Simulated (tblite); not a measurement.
# GFN2-xTB run of CH6B2O (SMILES BCOB)

Aim: the energy difference between two shapes of CH6B2O at GFN2-xTB, from 2 runs. 

The results are computed with tblite 0.8.0.

22 further runs of the same task are left out: 22 set aside as unsound or not needed.

**1. The molecule**

CH6B2O: 10 atoms, total charge 0, spin state singlet. As SMILES, `BCOB`. The shape was relaxed beforehand at GFN2-xTB. This is one conformer, not always the lowest.

Bond lengths: B1–C2 1.570 Å, C2–O3 1.419 Å, O3–B4 1.317 Å, B1–H5 1.167 Å, B1–H6 1.166 Å, C2–H7 1.102 Å, C2–H8 1.099 Å, B4–H9 1.172 Å, B4–H10 1.185 Å. Some angles: B1–C2–O3 115.8°, C2–O3–B4 124.7°, B1–C2–H7 108.8°, B1–C2–H8 110.2°, O3–C2–H7 109.7°, O3–C2–H8 106.6°, C2–B1–H5 117.7°, C2–B1–H6 121.0°, O3–B4–H9 115.7°, O3–B4–H10 122.6°.

**2. The harmonic vibrations at GFN2-xTB**

Input file start.xyz:

```xyz
10

B     -0.756747    -1.522610    -0.032107
C     -0.565398    -0.025449    -0.464169
O      0.772762     0.445882    -0.478782
B      1.292545     1.257005     0.419413
H     -1.840157    -1.956206    -0.043766
H      0.152756    -2.172611     0.298128
H     -1.176983     0.614025     0.193068
H     -0.964170     0.131471    -1.476584
H      2.423166     1.526715     0.266002
H      0.662216     1.701758     1.318796
```

Input file job.py:

```python
import json
import numpy as np
from tblite.interface import Calculator
from tblite.interface import symbols_to_numbers
from ase.data import atomic_masses

symbols = list(map(str, np.loadtxt("start.xyz", skiprows=2, usecols=0, dtype=str, ndmin=1)))
numbers = np.array(symbols_to_numbers(symbols))
positions = np.loadtxt("start.xyz", skiprows=2, usecols=(1, 2, 3), ndmin=2) / 0.5291772

xtb = Calculator("GFN2-xTB", numbers, positions, charge=0, uhf=0)
xtb.set("verbosity", 0)
xtb.set("accuracy", 0.01)
sp = xtb.singlepoint()
h = 0.005  # bohr
n = positions.size
H, D = np.zeros((n, n)), np.zeros((n, 3))
for a in range(n):
    g, d = [], []
    for sign in (1, -1):
        x = positions.ravel().copy()
        x[a] += sign * h
        xtb.update(x.reshape(-1, 3))
        y = xtb.singlepoint()
        g.append(y.get('gradient').ravel())
        d.append(y.get('dipole'))
    H[a], D[a] = (g[0] - g[1]) / (2 * h), (d[0] - d[1]) / (2 * h)
mass = np.repeat(atomic_masses[numbers], 3)
H = (H + H.T) / 2 / np.sqrt(np.outer(mass, mass))
# project out translations and rotations
com = positions - atomic_masses[numbers] @ positions / atomic_masses[numbers].sum()
T = [np.tile(v, len(numbers)) for v in np.eye(3)] + [np.cross(com, v).ravel() for v in np.eye(3)]
U, sv, _ = np.linalg.svd((np.array(T) * np.sqrt(mass)).T)
Q = U[:, (sv > 1e-3 * sv.max()).sum():]
w, V = np.linalg.eigh(Q.T @ H @ Q)
freq = np.sign(w) * np.sqrt(np.abs(w)) * 5140.487
inten = (((Q @ V).T / np.sqrt(mass)) @ D) ** 2
inten = inten.sum(axis=1) * 974.88
print(f"E = {sp.get('energy'):.8f} Eh, max gradient {np.abs(sp.get('gradient')).max():.2e} Eh/bohr")
print("mode   frequency/cm^-1   IR/(km/mol)")
for i, (v, s) in enumerate(zip(freq, inten), 1):
    print(f"{i:4d} {v:14.2f} {s:14.3f}")
zpe = freq[freq > 0].sum() / 2 / 219474.63
print(f"imaginary modes: {(freq < -10).sum()}, zero-point energy {zpe:.6f} Eh = {zpe * 2625.4996:.4f} kJ/mol")
out = {k: np.asarray(sp.get(k)).tolist() for k in ("energy", "gradient", "charges", "dipole", "orbital-energies", "orbital-occupations")}
out.update(symbols=symbols, positions=(positions * 0.529177210903).tolist(), frequencies=freq.tolist(), intensities=inten.tolist(), zpe=zpe)
json.dump(out, open("results.json", "w"))
```

Started as:

```sh
$ python job.py
```

The log of the run:

```text
E = -11.75240423 Eh, max gradient 2.25e-05 Eh/bohr
mode   frequency/cm^-1   IR/(km/mol)
   1          63.01          0.176
   2         204.33          3.543
   3         309.33          1.232
   4         351.22          8.463
   5         511.14          1.828
   6         574.44          1.169
   7         762.27          9.716
   8         861.51        200.044
   9         891.65        130.710
  10         924.17         13.097
  11         962.30         16.550
  12        1020.93         45.407
  13        1171.36         30.112
  14        1180.11         47.551
  15        1198.74         13.770
  16        1282.46          6.412
  17        1375.14        226.140
  18        1416.05         25.391
  19        2498.72        194.179
  20        2625.82        179.497
  21        2664.24         69.428
  22        2714.66        101.513
  23        2836.84         34.321
  24        2888.37         32.110
imaginary modes: 0, zero-point energy 0.071281 Eh = 187.1488 kJ/mol
```

It took 0.63 s on 1 thread of Intel Xeon at 2.70GHz, shared host.

**3. The distorted shape: energy and forces at GFN2-xTB**

Input file molecule.xyz:

```xyz
10

B     -0.730422    -1.630553     0.135241
C     -0.610500     0.028570    -0.564410
O      0.685350     0.610680    -0.600540
B      1.292280     1.143570     0.442450
H     -1.773902    -2.153163     0.122981
H      0.207048    -2.157283     0.587151
H     -1.290830     0.685870    -0.000880
H     -0.982530     0.044050    -1.598000
H      2.369850     1.559220     0.238780
H      0.786720     1.219780     1.511010
```

Input file job.py:

```python
import json
import numpy as np
from ase.io import read
from tblite.ase import TBLite
from ase.units import kJ, mol as mol_
from ase.units import Debye

mol = read("molecule.xyz")
start = mol.get_positions()

mol.calc = TBLite(method="GFN2-xTB", accuracy=0.1, spin_polarization=1.0)
print(f"Potential energy: {mol.get_potential_energy() / (kJ / mol_):.6f} kJ/mol")
print(f"Dipole: {np.linalg.norm(mol.get_dipole_moment()) / Debye:.4f} D")
for a, q in zip(mol, mol.get_charges()):
    print(f"{a.symbol}{a.index + 1} {q:+.4f}")
print("Forces (eV/angstrom):")
for a, F in zip(mol, mol.get_forces()):
    print(f"{a.symbol:<2} {F[0]:11.6f} {F[1]:11.6f} {F[2]:11.6f}")
json.dump(dict(energy=mol.get_potential_energy(), forces=mol.get_forces().tolist(), dipole=mol.get_dipole_moment().tolist(), charges=mol.get_charges().tolist(),
               symbols=mol.get_chemical_symbols(), start=start.tolist(), final=mol.positions.tolist()), open("results.json", "w"))
```

Started as:

```sh
$ python job.py
```

The log of the run:

```text
------------------------------------------------------------
  cycle        total energy    energy error   density error
------------------------------------------------------------
      1     -11.58743481522  -1.1692085E+01   2.7874023E-01
      2     -11.71849770028  -1.3106289E-01   1.7182580E-01
      3     -11.70882716240   9.6705379E-03   5.1018063E-02
      4     -11.73127076915  -2.2443607E-02   1.9228329E-02
      5     -11.73579430396  -4.5235348E-03   6.8737445E-03
      6     -11.73587003855  -7.5734591E-05   2.5646958E-03
      7     -11.73591015353  -4.0114977E-05   8.8806342E-04
      8     -11.73591523367  -5.0801397E-06   3.6388019E-04
      9     -11.73591634824  -1.1145715E-06   1.5851250E-04
     10     -11.73591668469  -3.3645318E-07   6.9000591E-05
     11     -11.73591679199  -1.0729568E-07   1.5441480E-05
     12     -11.73591679225  -2.6614444E-10   5.2674996E-06
     13     -11.73591679268  -4.2797410E-10   1.9808635E-06
------------------------------------------------------------

 total:                                   0.007 sec
Potential energy: -30812.645300 kJ/mol
Dipole: 2.0670 D
B1 +0.2431
C2 -0.0083
O3 -0.2937
B4 +0.3154
H5 -0.0657
H6 -0.0605
H7 +0.0430
H8 +0.0537
H9 -0.0977
H10 -0.1293
Forces (eV/angstrom):
B     0.232933    2.479032   -1.070685
C    -0.225456   -1.902430    0.838401
O    -0.233988   -0.419287    0.107195
B     0.006001    0.027506    0.048302
H     0.060340    0.181790   -0.060419
H    -0.018989    0.184899   -0.081786
H     0.090565   -0.260611    0.133903
H     0.085792   -0.291144    0.114580
H    -0.007139    0.011568   -0.008449
H     0.009940   -0.011324   -0.021041
```

Run time: 0.87 s. Hardware: 1 thread of Intel Xeon at 2.70GHz, shared host.

**4. Outcome**

Level: GFN2-xTB.

| quantity | value |
| --- | --- |
| first shape: total energy | -11.75240 Eh |
| first shape: dipole moment | 1.99 D |
| first shape: HOMO energy | -10.99 eV |
| first shape: LUMO energy | -7.43 eV |
| first shape: HOMO–LUMO gap | 3.56 eV |
| first shape: largest force on an atom | 0.001 eV/Å |
| first shape: lowest harmonic wavenumber | 63 cm⁻¹ |
| first shape: highest harmonic wavenumber | 2888 cm⁻¹ |
| first shape: zero-point energy | 187.1 kJ/mol |
| distorted shape: total energy | -11.73592 Eh |
| distorted shape: dipole moment | 2.07 D |
| distorted shape: largest force on an atom | 2.710 eV/Å |
| energy change with the atoms displaced | 0.449 eV |

In words: With the atoms displaced the energy rises by 0.45 eV (43.3 kJ/mol). All 24 modes (first shape) are real, so the shape is a minimum at this level.
